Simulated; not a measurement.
# ZrGaBr: the cost of one run

Program: an electronic-structure code. Level of theory: DFT r2SCAN, scalar-relativistic, plane waves, PAW. These are calculated values, not measurements.

1 further run of the same task is left out (set aside as unsound or not needed). Runs told in other sessions of the task aren't counted.

### 1 The starting structure

The structure is tetragonal, space group P4/nmm (No. 129). Conventional cell: a = 3.719 Å, b = 3.719 Å, c = 8.375 Å, α = 90.00°, β = 90.00°, γ = 90.00°. Zr (site symmetry 4mm) has 5 Se at 2.80 to 3.03 Å and 4 Ge at 2.87 Å in its first shell of neighbours. Ge (site symmetry -4m2) has 4 Ge at 2.63 Å and 4 Zr at 2.87 Å in its first shell of neighbours. Se (site symmetry 4mm) has 5 Zr at 2.80 to 3.03 Å in its first shell of neighbours.

As a file:

```xyz
6
Lattice="3.7186 0.0000 0.0000 0.0000 3.7186 0.0000 0.0000 0.0000 8.3750" Properties=species:S:1:pos:R:3 pbc="T T T"
Zr    0.0000    1.8593    2.1840
Zr    1.8593    0.0000    6.1910
Ge    0.0000    0.0000    0.0000
Ge    1.8593    1.8593    0.0000
Se    0.0000    1.8593    5.2164
Se    1.8593    0.0000    3.1586
```

This cell was relaxed beforehand with the same method: volume 19.30 Å³/atom, gap on the mesh none (metal).

### 2 Ge → Ga, Se → Br: the starting cell

ZrGaBr starts from the relaxed positions of ZrGeSe, with all lengths scaled by 1.003, a guess from tabulated radii.

### 3 Probe: one point at the start (ZrGaBr)

Input file input.yaml:

```yaml
crystal:
  lattice:
    - [3.7306925878, 0.0, 0.0]
    - [0.0, 3.7306925878, 0.0]
    - [0.0, 0.0, 8.4023302571]
  atoms:
    - { symbol: Zr, position: [0.0, 0.5, 0.2607772331] }
    - { symbol: Zr, position: [0.5, 0.0, 0.7392227669] }
    - { symbol: Ga, position: [0.0, 0.0, 0.0] }
    - { symbol: Ga, position: [0.5, 0.5, 0.0] }
    - { symbol: Br, position: [0.0, 0.5, 0.6228517987] }
    - { symbol: Br, position: [0.5, 0.0, 0.3771482013] }
basis:
  ecutwfc: 500
kpoints:
  mp_grid: { grid: [6, 6, 2] }
hamiltonian:
  xc: r2scan
scf:
  occupations: { method: gaussian, width: 0.1 }
output:
  forces: true
  stress: true
  eigenvalues: true
```

On the command line:

```bash
$ dft run input.yaml --threads 1 --pin off --max-ram 2560MiB --backend cpu --events-out ev --progress --plain --runs-dir out
```

What time and memory should one allow on 1 thread of Arm Neoverse V1, shared host?

About 17 s, with a peak of 0.67 GiB.
